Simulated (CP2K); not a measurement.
# CH3AlClF (SMILES [CH3][Al]([F])[Cl]), run twice

Wanted: the energy of CH3AlClF, PM6.

The calculation is run with CP2K 2026.2.

2 further runs of the same task are left out: 2 set aside as unsound or not needed.

**1. Starting point**

CH3AlClF: 7 atoms, total charge 0, spin state singlet. As SMILES, `[CH3][Al]([F])[Cl]`. The shape comes from GFN2-xTB, which is rough for such elements, and wasn't checked as a minimum.

Bond lengths: C1–Al2 1.981 Å, Al2–F3 1.657 Å, Al2–Cl4 2.029 Å, C1–H5 1.090 Å, C1–H6 1.091 Å, C1–H7 1.091 Å. Angles: C1–Al2–F3 116.6°, C1–Al2–Cl4 127.4°, F3–Al2–Cl4 115.9°, Al2–C1–H5 112.3°, Al2–C1–H6 110.9°, Al2–C1–H7 110.9°, H5–C1–H6 108.1°, H5–C1–H7 108.1°, H6–C1–H7 106.3°.

**2. The input as first written**

mol.inp reads:

```
&GLOBAL
    PROJECT_NAME mol
    RUN_TYPE ENERGY
    PRINT_LEVEL MEDIUM
&END
&FORCE_EVAL
    METHOD QUICKSTEP
    &DFT
        &QUICKSTEP
            METHOD PM6
            EPS_DEFAULT 1.0E-10
            &SE
                &COULOMB
                    CUTOFF [angstrom] 50
                    RC_RANGE [angstrom] 0
                &END
                &EXCHANGE
                    CUTOFF [angstrom] 50
                    RC_RANGE [angstrom] 0
                &END
            &END
        &END
        &POISSON
            PERIODIC NONE
            POISSON_SOLVER ANALYTIC
        &END
        &SCF
            SCF_GUESS ATOMIC
            EPS_SCF 1.0E-06
            MAX_SCF 80
            ADDED_MOS 4
            &DIAGONALIZATION
                ALGORITHM STANDARD
            &END
            &MIXING
                METHOD DIRECT_P_MIXING
                ALPHA 0.4
            &END
        &END
        &PRINT
            &MOMENTS
                PERIODIC F
                REFERENCE COM
                MAX_MOMENT 1
            &END
            &MO ON
                ENERGIES T
                OCCUPATION_NUMBERS T
                NDIGITS 6
                &EACH
                    QS_SCF 0
                &END
                ADD_LAST NUMERIC
            &END
            &HIRSHFELD OFF
            &END
        &END
    &END
    &SUBSYS
        &CELL
            ABC 18.4 20 18
            PERIODIC NONE
        &END
        &COORD
            C     -0.126780     0.939510    -0.154740
            Al     0.154370    -0.992340     0.179420
            F      1.395870    -1.396700     1.199790
            Cl    -0.906720    -2.543190    -0.584770
            H     -0.963530     1.125780    -0.828320
            H     -0.318300     1.472820     0.778000
            H      0.765090     1.394120    -0.589390
        &END
        &TOPOLOGY
            &CENTER_COORDINATES
            &END
        &END
    &END
&END
```

Started as:

```console
OMP_NUM_THREADS=1 cp2k.psmp -i mol.inp -o mol.out
```

Standard output:

```text
Possible matches for unknown subsection

 QUICKSTEP

   keyword UKS in section %__ROOT__%FORCE_EVAL%DFT score:  104
   keyword MULTIP in section %__ROOT__%FORCE_EVAL%DFT score:  104
   keyword ROKS in section %__ROOT__%FORCE_EVAL%DFT score:  103
   enum MULLIKEN in section %__ROOT__%FORCE_EVAL%DFT for keyword PLUS_U_METHOD score:  103
   keyword SUBCELLS in section %__ROOT__%FORCE_EVAL%DFT score:  103

 *******************************************************************************
 *   ___                                                                       *
 *  /   \                                                                      *
 * [ABORT]                                                                     *
 *  \___/               unknown subsection QUICKSTEP of section DFT            *
 *    |                                                                        *
 *  O/|                                                                        *
 * /| |                                                                        *
 * / \                                               input/input_parsing.F:192 *
 *******************************************************************************

 ===== Routine Calling Stack =====

            4 section_vals_parse
            3 section_vals_parse
            2 section_vals_parse
            1 read_input
```

Wall time 0.94 s (1 thread of Intel Xeon 6975P-C (Granite Rapids), shared host); peak memory 0.16 GiB.

**3. What went wrong**

The program refused the input.

The telling line is `\___/               unknown subsection QUICKSTEP of section DFT`. The fault: unknown section.

**4. Second attempt**

calc.inp reads:

```
&GLOBAL
   PROJECT_NAME calc
   RUN_TYPE ENERGY
   PRINT_LEVEL MEDIUM
&END GLOBAL

&FORCE_EVAL
   METHOD Quickstep
   &DFT
      CHARGE 0
      MULTIPLICITY 1
      &QS
         METHOD PM6
         EPS_DEFAULT 1.0E-10
         &SE
            &COULOMB
               CUTOFF [angstrom] 50
               RC_RANGE [angstrom] 0
            &END COULOMB
            &EXCHANGE
               CUTOFF [angstrom] 50
               RC_RANGE [angstrom] 0
            &END EXCHANGE
         &END SE
      &END QS
      &POISSON
         PERIODIC NONE
         POISSON_SOLVER ANALYTIC
      &END POISSON
      &SCF
         SCF_GUESS ATOMIC
         EPS_SCF 1.0E-06
         MAX_SCF 80
         ADDED_MOS 4
         &DIAGONALIZATION
            ALGORITHM STANDARD
         &END DIAGONALIZATION
         &MIXING
            METHOD DIRECT_P_MIXING
            ALPHA 0.4
         &END MIXING
      &END SCF
      &PRINT
         &MOMENTS
            PERIODIC F
            REFERENCE COM
            MAX_MOMENT 1
         &END MOMENTS
         &MO ON
            ENERGIES T
            OCCUPATION_NUMBERS T
            NDIGITS 6
            &EACH
               QS_SCF 0
            &END EACH
            ADD_LAST NUMERIC
         &END MO
         &HIRSHFELD OFF
         &END HIRSHFELD
      &END PRINT
   &END DFT
   &SUBSYS
      &CELL
         ABC [angstrom] 18.4 20 18
         PERIODIC NONE
      &END CELL
      &COORD
         C     -0.126780     0.939510    -0.154740
         Al     0.154370    -0.992340     0.179420
         F      1.395870    -1.396700     1.199790
         Cl    -0.906720    -2.543190    -0.584770
         H     -0.963530     1.125780    -0.828320
         H     -0.318300     1.472820     0.778000
         H      0.765090     1.394120    -0.589390
      &END COORD
      &TOPOLOGY
         &CENTER_COORDINATES
         &END CENTER_COORDINATES
      &END TOPOLOGY
   &END SUBSYS
&END FORCE_EVAL
```

Started as:

```console
OMP_NUM_THREADS=1 cp2k.psmp -i calc.inp -o calc.out
```

Standard output:

```text
CP2K| version string:                                       CP2K version 2026.2
[...]
 GLOBAL| Method name                                                        CP2K
[...]
 GLOBAL| Run type                                                         ENERGY
[...]
                             - Atoms:                                          7
[...]
                             - Spherical basis functions:                     29
[...]
 Number of electrons:                                                         24
[...]
     1 P_Mix/Diag. 0.40E+00    0.0     0.72705097       -30.3945394286 -3.04E+01
[...]
    16 DIIS/Diag.  0.22E-06    0.0     0.00000028       -34.7097724671 -4.33E-12
  *** SCF run converged in    16 steps ***
  Core-core repulsion energy [eV]:                           1114.27125850535117
  Core Hamiltonian energy [eV]:                             -1575.65409115261559
  Two-electron integral energy [eV]:                         -966.23621905827997
  Electronic energy [eV]:                                   -2058.77220068175575
  Total energy [eV]:                                         -944.50094217640446
  Atomic reference energy [eV]:                               937.78328484591827
  Heat of formation [kcal/mol]:                              -154.91287046169998
[...]
 SE_DIPOLE| Moment [Debye]          0.78649763      -2.15206940       0.75599290
 SE_DIPOLE| Derivative [a.u.]       0.00000000       0.00000000       0.00000000
 ENERGY| Total FORCE_EVAL ( QS ) energy [hartree]            -34.709772467115336
[...]
```

Run time: 0.9 s. Hardware: 1 thread of Intel Xeon 6975P-C (Granite Rapids), shared host; peak memory 0.18 GiB.

**5. What came out**

At PM6:

```
         quantity            value
     total energy     -34.70977 Eh
    dipole moment           2.41 D
      HOMO energy        -11.36 eV
      LUMO energy          1.22 eV
    HOMO–LUMO gap         12.59 eV
heat of formation  -154.9 kcal/mol
```
